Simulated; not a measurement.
# ZnIn2S4: the cost of one run

Program: an electronic-structure code. Level of theory: DFT PBE+D3(BJ), scalar-relativistic, plane waves, PAW. These are calculated values, not measurements.

## (1) Starting point

It takes space group P3m1 (No. 156, trigonal). The conventional cell has a = 3.850 Å, b = 3.850 Å, c = 26.255 Å, α = 90.00°, β = 90.00°, γ = 120.00°. S (site symmetry 3m) is surrounded by 3 Zn at 2.35 Å. Zn (site symmetry 3m) is surrounded by 4 S at 2.35 to 2.46 Å. S (site symmetry 3m) is surrounded by 1 Zn at 2.46 Å and 3 In at 2.62 Å. In (site symmetry 3m) has 6 S at 2.62 Å as nearest neighbours. S (site symmetry 3m) has 4 In at 2.46 to 2.62 Å as nearest neighbours. Around In (site symmetry 3m) lie 4 S at 2.36 to 2.46 Å. S (site symmetry 3m) has 3 In at 2.36 Å as nearest neighbours.

Structure file:

```
CELL_PARAMETERS angstrom
3.85000 0.00000 0.00000
-1.92500 3.33420 0.00000
0.00000 0.00000 26.25500
ATOMIC_POSITIONS crystal
S 0.66667 0.33333 0.32375
Zn 0.33333 0.66667 0.35336
S 0.33333 0.66667 0.44689
In 0.00000 0.00000 0.50000
S 0.66667 0.33333 0.55283
In 0.66667 0.33333 0.64655
S 0.33333 0.66667 0.67625
```

Free-standing sheet.

## (2) Relaxing the sheet and its cell in the plane

The input, input.yaml:

```yaml
crystal:
  lattice:
    - [3.85000095, 0.0, 0.0]
    - [-1.92500048, 3.33419863, 0.0]
    - [0.0, 0.0, 26.2549999736]
  atoms:
    - { symbol: S, position: [0.66666667, 0.33333333, 0.3237478579] }
    - { symbol: Zn, position: [0.33333333, 0.66666667, 0.3533582173] }
    - { symbol: S, position: [0.33333333, 0.66666667, 0.4468893529] }
    - { symbol: In, position: [0.0, 0.0, 0.5] }
    - { symbol: S, position: [0.66666667, 0.33333333, 0.5528286401] }
    - { symbol: In, position: [0.66666667, 0.33333333, 0.6465477839] }
    - { symbol: S, position: [0.33333333, 0.66666667, 0.6762521421] }
basis:
  ecutwfc: 420.0
  fft_grid_basis: typed
kpoints:
  mp_grid: { grid: [12, 12, 1] }
hamiltonian:
  xc: pbe
  dispersion: d3bj
  pseudopotentials: { kind: paw }
scf:
  occupations: { method: gaussian, width: 0.05 }
output:
  forces: true
  eigenvalues: true
  stress: true
efield:
  axis: 3
  dipole_correction: true
  ramp_width: 0.04
relax:
  adjacent_minimum: "off"
  f_tol: 0.02
  max_steps: 60
  cell: { fix: [c, alpha, beta], stress_tol: 0.05 }
```

The run is started by

```bash
$ dft run input.yaml --threads 1 --pin off --max-ram 2211MiB --backend cpu --events-out ev --progress --plain --runs-dir out
```

Q: Estimate wall time and peak memory on 1 thread of Arm Neoverse N1, shared host.

About 7.6 min, with a peak of 0.59 GiB.
